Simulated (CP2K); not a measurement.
# SiNH3ClO2 (SMILES [NH][Si](O)(O)Cl): GFN1-xTB, part 2 of 2

CP2K 2026.2.

## Step 3: The quartet, same level

molecule.xyz reads:

```xyz
8

N     -1.183170     0.702430     0.917150
Si     0.035940     0.048200    -0.032090
O      1.594620     0.249780     0.329770
O     -0.181420    -1.512350    -0.397990
Cl    -0.372640     1.182860    -1.746990
H     -1.074510     1.557360     1.436690
H      2.244660    -0.384490     0.034040
H     -1.063470    -1.843780    -0.540570
```

job.inp reads:

```
&GLOBAL
  PROJECT_NAME job
  RUN_TYPE ENERGY
  PRINT_LEVEL MEDIUM
&END
&FORCE_EVAL
  METHOD Quickstep
  &DFT
    MULTIPLICITY 4
    LSD T
    ! Quickstep
    &QS
      METHOD XTB
      EPS_DEFAULT 1.0E-10
      &XTB
        GFN_TYPE 1
        CHECK_ATOMIC_CHARGES F
      &END
    &END
    ! cluster boundary conditions
    &POISSON
      PERIODIC NONE
      POISSON_SOLVER ANALYTIC
    &END
    &SCF
      SCF_GUESS ATOMIC
      EPS_SCF 1.0E-07
      MAX_SCF 50
      &OT
        MINIMIZER DIIS
        PRECONDITIONER FULL_ALL
      &END
      &OUTER_SCF
        EPS_SCF 1.0E-07
        MAX_SCF 10
      &END
    &END
    ! extra output
    &PRINT
      &MOMENTS
        PERIODIC F
        REFERENCE COM
        MAX_MOMENT 1
      &END
      &MO_CUBES
        NLUMO 5
        NHOMO -1
        WRITE_CUBE F
      &END
      &HIRSHFELD OFF
      &END
    &END
  &END
  &SUBSYS
    ! box in angstrom
    &CELL
      ABC 19.4 19.4 19.2
      PERIODIC NONE
    &END
    &TOPOLOGY
      COORD_FILE_NAME molecule.xyz
      COORD_FILE_FORMAT XYZ
      &CENTER_COORDINATES
      &END
    &END
  &END
&END
```

Command:

```
$ OMP_NUM_THREADS=1 cp2k.psmp job.inp > job.out
```

The program printed:

```text
CP2K| version string:                                       CP2K version 2026.2
 CP2K| Input file name                                                   job.inp

 GLOBAL| Basis set file name                                           BASIS_SET
 GLOBAL| Potential file name                                           POTENTIAL
 GLOBAL| Coordinate file name                                       molecule.xyz
 GLOBAL| Method name                                                        CP2K
 GLOBAL| Project name                                                        job
 GLOBAL| Run type                                                         ENERGY
 GLOBAL| FFT library                                                       FFTW3
 GLOBAL| Diagonalization library                                       ScaLAPACK
 GLOBAL| Global print level                                               MEDIUM
 GLOBAL| Total number of message passing processes                             1
 GLOBAL| Number of threads for this process                                    1
 GLOBAL| CPU model name                                 Intel(R) Xeon(R) 6975P-C

 CELL| Volume [angstrom^3]:                                          7226.112000
 CELL| Vector a [angstrom]:      19.400     0.000     0.000   |a| =    19.400000
 CELL| Vector b [angstrom]:       0.000    19.400     0.000   |b| =    19.400000
 CELL| Vector c [angstrom]:       0.000     0.000    19.200   |c| =    19.200000
 CELL| Angle (b,c), alpha [degree]:                                    90.000000
 CELL| Angle (a,c), beta  [degree]:                                    90.000000
 CELL| Angle (a,b), gamma [degree]:                                    90.000000
 CELL| Numerically orthorhombic:                                             YES
 CELL| Periodicity                                                          NONE

 GENERATE|  Preliminary Number of Bonds generated:                             0
 GENERATE|  Achieved consistency in connectivity generation.

 xTB| Parameter file                                             xTB1_parameters
 xTB| Basis expansion STO-NG                                                   6
 xTB| Basis expansion STO-NG for Hydrogen                                      4
 xTB| Repulsive pair potential accuracy                               0.1000E-09
 xTB| Repulsive enhancement factor                                      0.000000
 xTB| Halogen interaction potential                                            T
 xTB| Halogen interaction potential cutoff radius                         20.000
 xTB| Nonbonded interactions                                                   F
 xTB| vdW potential type:                                              DFTD3(BJ)
 xTB| D3 Dispersion: Parameter                                         dftd3.dat
 xTB| Huckel constants ks kp kd                        1.850     2.250     2.000
 xTB| Huckel constants ksp k2sh                                  2.080     2.850
 xTB| Mataga-Nishimoto exponent                                            2.000
 xTB| Repulsion potential exponent                                         1.500
 xTB| Coordination number scaling kcn(s) kcn(p) kc     0.006    -0.003    -0.005
 xTB| Electronegativity scaling                                           -0.007
 xTB| Halogen potential scaling kxr kx2                          1.300     0.440
 xTB| SCC mixer:                                                       AUTO
 xTB| tblite accuracy:                                                 1.000E+00
 xTB| tblite SCC mixer damping:                                            0.400
 xTB| tblite SCC mixer iterations:                                           250
 xTB| tblite SCC mixer memory:                                               250
 xTB| tblite SCC mixer solver:                                         GVD
 xTB| tblite SCC mixer omega0:                                         1.000E-02
 xTB| tblite SCC mixer min weight:                                     1.000E+00
 xTB| tblite SCC mixer max weight:                                     1.000E+05
 xTB| tblite SCC mixer weight factor:                                  1.000E-02

 vdW POTENTIAL|                                                   Pair Potential
 vdW POTENTIAL|          DFT-D3 (Version 3.1)
 vdW POTENTIAL|          Potential Form: S. Grimme et al, JCP 132: 154104 (2010)
 vdW POTENTIAL|          BJ Damping: S. Grimme et al, JCC 32: 1456 (2011)
 vdW POTENTIAL|          Cutoff Radius [Bohr]:                             15.00
 vdW POTENTIAL|          s6 Scaling Factor:                               1.0000
 vdW POTENTIAL|          a1 Damping Factor:                               0.6300
 vdW POTENTIAL|          s8 Scaling Factor:                               2.4000
 vdW POTENTIAL|          a2 Damping Factor:                               5.0000
 vdW POTENTIAL|          Cutoff for CN calculation:                   0.1000E-05

 ATOMIC KIND INFORMATION

  1. Atomic kind: N                                     Number of atoms:       1

     Orbital Basis Set                                           Nitrogen_STO-6G

       Number of orbital shell sets:                                           2
       Number of orbital shells:                                               2
       Number of primitive Cartesian functions:                               12
       Number of Cartesian basis functions:                                    4
       Number of spherical basis functions:                                    4
       Norm type:                                                              2

[... 151 lines left out ...]
  Step     Update method      Time    Convergence         Total energy    Change
[... 9 lines left out ...]
  Core Hamiltonian energy:                                    -20.34131346281518
  Repulsive potential energy:                                   0.12468826497430
  Electronic energy:                                            0.06449852010560
  DFTB3 3rd order energy:                                       0.00743464963201
  Dispersion energy:                                           -0.00281213419095
[... 2 lines left out ...]
  Total energy:                                               -20.14750416229420

  outer SCF iter =    1 RMS gradient =   0.25E-05 energy =        -20.1475041623

  ----------------------------------- OT ---------------------------------------
  Minimizer      : DIIS                : direct inversion
                                         in the iterative subspace
                                         using   7 DIIS vectors
                                         safer DIIS on
  Preconditioner : FULL_ALL            : diagonalization, state selective
  Precond_solver : DEFAULT
  stepsize       :    0.15000000                  energy_gap     :    0.08000000
  eps_taylor     :   0.10000E-15                  max_taylor     :             4
  ----------------------------------- OT ---------------------------------------

  Step     Update method      Time    Convergence         Total energy    Change
  ------------------------------------------------------------------------------
     1 OT DIIS     0.15E+00    0.0     0.00000260       -20.1475041642 -1.95E-09
     2 OT DIIS     0.15E+00    0.0     0.00000236       -20.1475041653 -1.08E-09
     3 OT DIIS     0.15E+00    0.0     0.00000185       -20.1475041682 -2.93E-09
[... 6 lines of this table left out ...]
    10 OT DIIS     0.15E+00    0.0     0.00000008       -20.1475041740 -3.93E-12

  *** SCF run converged in    10 steps ***

  Core Hamiltonian energy:                                    -20.34131386141865
  Repulsive potential energy:                                   0.12468826497430
  Electronic energy:                                            0.06449862111407
  DFTB3 3rd order energy:                                       0.00743493551264
  Dispersion energy:                                           -0.00281213419095
  Correction for halogen bonding:                               0.00000000000000

  Total energy:                                               -20.14750417400859

  outer SCF iter =    2 RMS gradient =   0.83E-07 energy =        -20.1475041740
  outer SCF loop converged in   2 iterations or   60 steps

 MULLIKEN POPULATION ANALYSIS

 # Atom  Element  Kind  Atomic population (alpha,beta)   Net charge  Spin moment
      1   N          1           3.238215     1.900965    -0.139180     1.337249
      2   Si         2           1.883203     1.587873     0.528924     0.295330
      3   O          3           3.292877     3.181962    -0.474839     0.110916
[... 4 lines of this table left out ...]
      8   H          5           0.446619     0.308512     0.244869     0.138107
 # Total charge and spin        17.000000    14.000000     0.000000

 TB_DIPOLE| Dipole type                                             non-periodic
 TB_DIPOLE| Ref. Point [Bohr]      17.22571197      19.14239622      17.59275562
 TB_DIPOLE| Moment [a.u.]          -0.55587032       0.31840477      -0.31786868
 TB_DIPOLE| Moment [Debye]         -1.41288129       0.80930412      -0.80794152
 TB_DIPOLE| Derivative [a.u.]       0.00000000       0.00000000       0.00000000

 -------------------------------------------------------------------------------
 ----                             MULTIGRID INFO                            ----
 -------------------------------------------------------------------------------
 total grid count     :          5852              cutoff [a.u.]            1.00

 PW_GRID| Information for grid number                                          2
 PW_GRID| Cutoff [a.u.]                                                      1.0
 PW_GRID| spherical cutoff:                                                   NO
 PW_GRID|   Bounds   1             -9       8                Points:          18
 PW_GRID|   Bounds   2             -9       8                Points:          18
 PW_GRID|   Bounds   3             -9       8                Points:          18
 PW_GRID| Volume element (a.u.^3)   8.361         Volume (a.u.^3)     48764.2215
 PW_GRID| Grid span                                                    FULLSPACE

 POISSON| Solver                                                        ANALYTIC
 POISSON| Periodicity                                                       NONE

  Eigenvalues of the occupied subspace spin            1
 ---------------------------------------------
      -0.90155800     -0.74487555     -0.73896586     -0.73743113
      -0.60496917     -0.58768427     -0.55674927     -0.53020901
      -0.51624291     -0.50818205     -0.50505768     -0.48907295
      -0.46705381     -0.46058578     -0.45052925     -0.42865180
      -0.11394419
 Fermi Energy [eV] :   -3.100579

  Eigenvalues of the occupied subspace spin            2
 ---------------------------------------------
      -0.90155800     -0.74487555     -0.73896586     -0.73743113
      -0.60496917     -0.58768427     -0.55674927     -0.53020901
      -0.51624291     -0.50818205     -0.50505768     -0.48907295
      -0.46705381     -0.46058578
 Fermi Energy [eV] :  -12.533177

 ENERGY| Total FORCE_EVAL ( QS ) energy [hartree]            -20.147504174008589

 MEMORY| Estimated peak process memory [MiB]                                 203

 -------------------------------------------------------------------------------
 ----                             MULTIGRID INFO                            ----
 -------------------------------------------------------------------------------
 total grid count     :         11598              cutoff [a.u.]            1.00

 -------------------------------------------------------------------------------
 -                                                                             -
 -                                T I M I N G                                  -
 -                                                                             -
 -------------------------------------------------------------------------------
 SUBROUTINE                       CALLS  ASD         SELF TIME        TOTAL TIME
                                MAXIMUM       AVERAGE  MAXIMUM  AVERAGE  MAXIMUM
 CP2K                                 1  1.0    0.006    0.006    0.899    0.899
 qs_energies                          1  2.0    0.000    0.000    0.838    0.838
 scf_env_do_scf                       1  3.0    0.000    0.000    0.828    0.828
 scf_env_do_scf_inner_loop           60  4.0    0.003    0.003    0.804    0.804
 qs_scf_new_mos                      60  5.0    0.000    0.000    0.755    0.755
 qs_scf_loop_do_ot                   60  6.0    0.000    0.000    0.754    0.754
 ot_scf_mini                         60  7.0    0.001    0.001    0.722    0.722
 dbcsr_multiply_generic            2640 10.1    0.038    0.038    0.652    0.652
 ot_mini                             60  8.0    0.000    0.000    0.467    0.467
 qs_ot_get_derivative               120  9.0    0.000    0.000    0.363    0.363
 make_m2s                          5280 11.1    0.020    0.020    0.322    0.322
 qs_ot_get_derivative_diag           98 10.0    0.001    0.001    0.245    0.245
 make_images                       5280 12.1    0.045    0.045    0.204    0.204
 qs_ot_get_p                        124  7.9    0.000    0.000    0.169    0.169
 multiply_cannon                   2640 11.1    0.078    0.078    0.152    0.152
 -------------------------------------------------------------------------------

 -------------------------------------------------------------------------------
```

Wall time 1.8 s (1 thread of Intel Xeon 6975P-C (Granite Rapids), shared host); peak memory 0.19 GiB.

## Step 4: What came out

What follows sums up all 2 parts.

Level: GFN1-xTB.

| quantity | value |
| --- | --- |
| doublet: total energy | -20.46554 Eh |
| doublet: dipole moment (from atomic charges alone) | 0.94 D |
| doublet: HOMO energy (highest over α and β) | -10.74 eV |
| doublet: dispersion energy | -7.38 kJ/mol |
| quartet: total energy | -20.14750 Eh |
| quartet: dipole moment (from atomic charges alone) | 1.82 D |
| quartet: HOMO energy (highest over α and β) | -3.10 eV |
| quartet: dispersion energy | -7.38 kJ/mol |
| vertical energy of the quartet above the doublet | 8.654 eV |

What this shows: The method runs without spin polarisation, so open shells lack the exchange term that lowers high spin: such gaps come out too high and can have the wrong sign. At this shape the quartet lies 8.65 eV (835 kJ/mol) above the doublet. The dipole (doublet) comes from point charges on the atoms alone, without atomic dipoles, so it is partial. The dipole (quartet) comes from point charges on the atoms alone, without atomic dipoles, so it is partial.
